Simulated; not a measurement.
# Hg3W: one candidate structure, part 3 of 3

Where does Hg3W go from the start given, ReO3 type (Pm-3m, No. 221)?

DFT PBE, scalar-relativistic, plane waves, PAW. The steps go on from the part before.

**4. Relaxing cell and atoms**

input.yaml reads:

```yaml
crystal:
  lattice:
    - [5.3533780975, 0.0, 0.0]
    - [0.0, 5.3533780975, 0.0]
    - [0.0, 0.0, 5.3533780975]
  atoms:
    - { symbol: Hg, position: [0.5, 0.0, 0.0] }
    - { symbol: Hg, position: [0.0, 0.5, 0.0] }
    - { symbol: Hg, position: [0.0, 0.0, 0.5] }
    - { symbol: W, position: [0.0, 0.0, 0.0] }
basis:
  ecutwfc: 420
kpoints:
  mp_grid: { grid: [10, 10, 10] }
hamiltonian:
  xc: pbe
scf:
  occupations: { method: gaussian, width: 0.1 }
output:
  forces: true
  stress: true
  eigenvalues: true
relax:
  adjacent_minimum: "off"
  f_tol: 0.01
  max_steps: 80
  cell: { stress_tol: 0.05 }
```

Launch:

```console
> dft run input.yaml --threads 1 --pin off --max-ram 2560MiB --backend cpu --events-out ev --progress --plain --runs-dir out
```

Log (excerpt; [...] marks lines left out):

```text
Warning: RAYON_NUM_THREADS=1 ignored (pool sized by the plan → 1); use --threads N
[...]
Pseudopotentials: kind: paw
Pseudopotential: Hg, paw, valence charge 20, recommended cutoff 420 eV (normal), Hg.paw
Pseudopotential: W, paw, valence charge 14, recommended cutoff 420 eV (normal), W.paw
Functional definition: PBE
[...]
Crystal: 4 atoms, lattice volume = 153.421 Å³
[...]
  cell:  # Å, volume = 156.4261 Å³
    - [5.388109660616694, 3.5308715647099323e-34, -2.5679065925163143e-34]
    - [3.5308715647099323e-34, 5.388109660616694, 0.0]
    - [-2.5679065925163143e-34, 0.0, 5.388109660616694]
  atoms:
    - { symbol: Hg, position: [0.5, 4.0299946298770126e-47, 6.815550010735099e-48] }
    - { symbol: Hg, position: [7.617379423762758e-47, 0.5, 6.816657976297327e-48] }
    - { symbol: Hg, position: [2.5136282992533063e-46, 3.8658971548076204e-46, 0.5] }
    - { symbol: W, position: [-8.345293527482e-46, -3.554035052392018e-46, -7.498323773927057e-47] }
```

Run time: 1.8 min. Hardware: 1 thread of Arm Neoverse V1, shared host; peak memory 0.55 GiB.

Relaxation path:

| step | E - E(step 1) (eV/cell) | largest force component (eV/Å) | pressure (GPa) | volume (Å³) |
| --- | --- | --- | --- | --- |
| 1 | 0.0000 | 0.0000 | 0.70 | 153.42 |
| 2 | -0.0050 | 0.0000 | -0.20 | 157.29 |
| 3 | -0.0057 | 0.0000 | -0.01 | 156.43 |
| 4 | -0.0063 | 0.0000 | -0.01 | 156.43 |

Step 1 is the start. Step 4 repeats the geometry before it on a plane-wave basis chosen anew for that cell, so its energy need not be comparable with the rows above.

|  | before | after | change |
| --- | --- | --- | --- |
| a (Å) | 5.353 | 5.388 | +0.6 % |
| b (Å) | 5.353 | 5.388 | +0.6 % |
| c (Å) | 5.353 | 5.388 | +0.6 % |
| volume (Å³/atom) | 38.36 | 39.11 | +2.0 % |
| shortest distance (Å) | 2.677 | 2.694 | +0.6 % |
| space group (0.01 Å) | Pm-3m | Pm-3m | same |

Forces and stress were held to the start's 48 operations: a distortion of lower symmetry was not tested.

**5. Variant: dispersion d3bj, occupations.method tetrahedron, accuracy low, ecutwfc left out, width left out**

input.yaml reads:

```yaml
crystal:
  lattice:
    - [5.3881096606, 0.0, 0.0]
    - [0.0, 5.3881096606, 0.0]
    - [0.0, 0.0, 5.3881096606]
  atoms:
    - { symbol: Hg, position: [0.5, 0.0, 0.0] }
    - { symbol: Hg, position: [0.0, 0.5, 0.0] }
    - { symbol: Hg, position: [0.0, 0.0, 0.5] }
    - { symbol: W, position: [0.0, 0.0, 0.0] }
kpoints:
  mp_grid: { grid: [10, 10, 10] }
hamiltonian:
  xc: pbe
  dispersion: d3bj
scf:
  occupations: { method: tetrahedron }
output:
  forces: true
  eigenvalues: true
  stress: true
accuracy: low
```

Launch:

```console
> dft run input.yaml --threads 1 --pin off --max-ram 2560MiB --backend cpu --events-out ev --progress --plain --runs-dir out
```

Log (excerpt; [...] marks lines left out):

```text
Warning: output.forces, output.stress, relax.cell or npt_langevin: where a Kohn–Sham band that disperses or a degenerate level is filled in part under the method tetrahedron, the forces or the stress that this run publishes need not agree with its energy (scf.occupations.method in the [...]
Warning: RAYON_NUM_THREADS=1 ignored (pool sized by the plan → 1); use --threads N
[...]
Pseudopotentials: kind: paw
Pseudopotential: Hg, paw, valence charge 20, recommended cutoff 420 eV (normal), Hg.paw
Pseudopotential: W, paw, valence charge 14, recommended cutoff 420 eV (normal), W.paw
[...]
Free energy (F): -51821.491372 eV
[...]
E sigma→0 (E₀):  -51821.491372 eV
Entropy (-TS):   -0.000063 eV (-0.016 meV/atom)
Fermi energy:    6.807450 eV
[...]
--- Forces (eV/Å), atoms counted from 1 ---
  atom   1  Hg    -0.00000000    -0.00000000    -0.00000000
  atom   2  Hg     0.00000000     0.00000000     0.00000000
  atom   3  Hg     0.00000000     0.00000000     0.00000000
  atom   4  W     -0.00000000    -0.00000000    -0.00000000
[...]
--- Stress (GPa, compression-positive) ---
       -1.279312       0.000000       0.000000
        0.000000      -1.279312       0.000000
        0.000000       0.000000      -1.279312
  P = ⅓ Tr σ = -1.2793 GPa (-12.793 kbar)
--- Band table (eV; the first three rows and the last of 56) ---
[...]
```

It took 26 s on 1 thread of Arm Neoverse V1, shared host; peak memory 0.53 GiB.

```
    run     ending                                           energy change  pressure (GPa)  gap (eV)  force (eV/Å)  cycles     time
 step 4  converged                                                       0             0.0      0.00          0.00       -  1.8 min
variant  converged  -277.8 meV/atom (σ→0) (offset of the dispersion model)            -1.3      0.00          0.00       8     26 s
```

Changing the dispersion term, smearing and accuracy level moves the energy by -277.8 meV/atom (σ→0 values), and the pressure goes from 0.0 to -1.3 GPa.

**6. Results**

The summary covers parts 1 to 3. Changes of volume or cell count from the first structure of part 1.

Formation energies count from the elements, computed with the same settings in runs not shown here.

| quantity | value |
| --- | --- |
| cell | a = 5.388 Å, b = 5.388 Å, c = 5.388 Å, α = 90.00°, β = 90.00°, γ = 90.00° |
| space group | Pm-3m (No. 221) |
| volume | 39.11 Å³/atom |
| gap on the mesh | none (metal) |
| formation energy from the elements | +1.193 eV/atom |

**Reading.** The space group stayed Pm-3m, and from the first guess the volume went from 28.81 to 39.11 Å³/atom. The formation energy of +1.19 eV/atom is positive, so the elements lie lower than this structure; another structure of the compound can lie lower. The runs treat Hg, W without spin-orbit coupling.
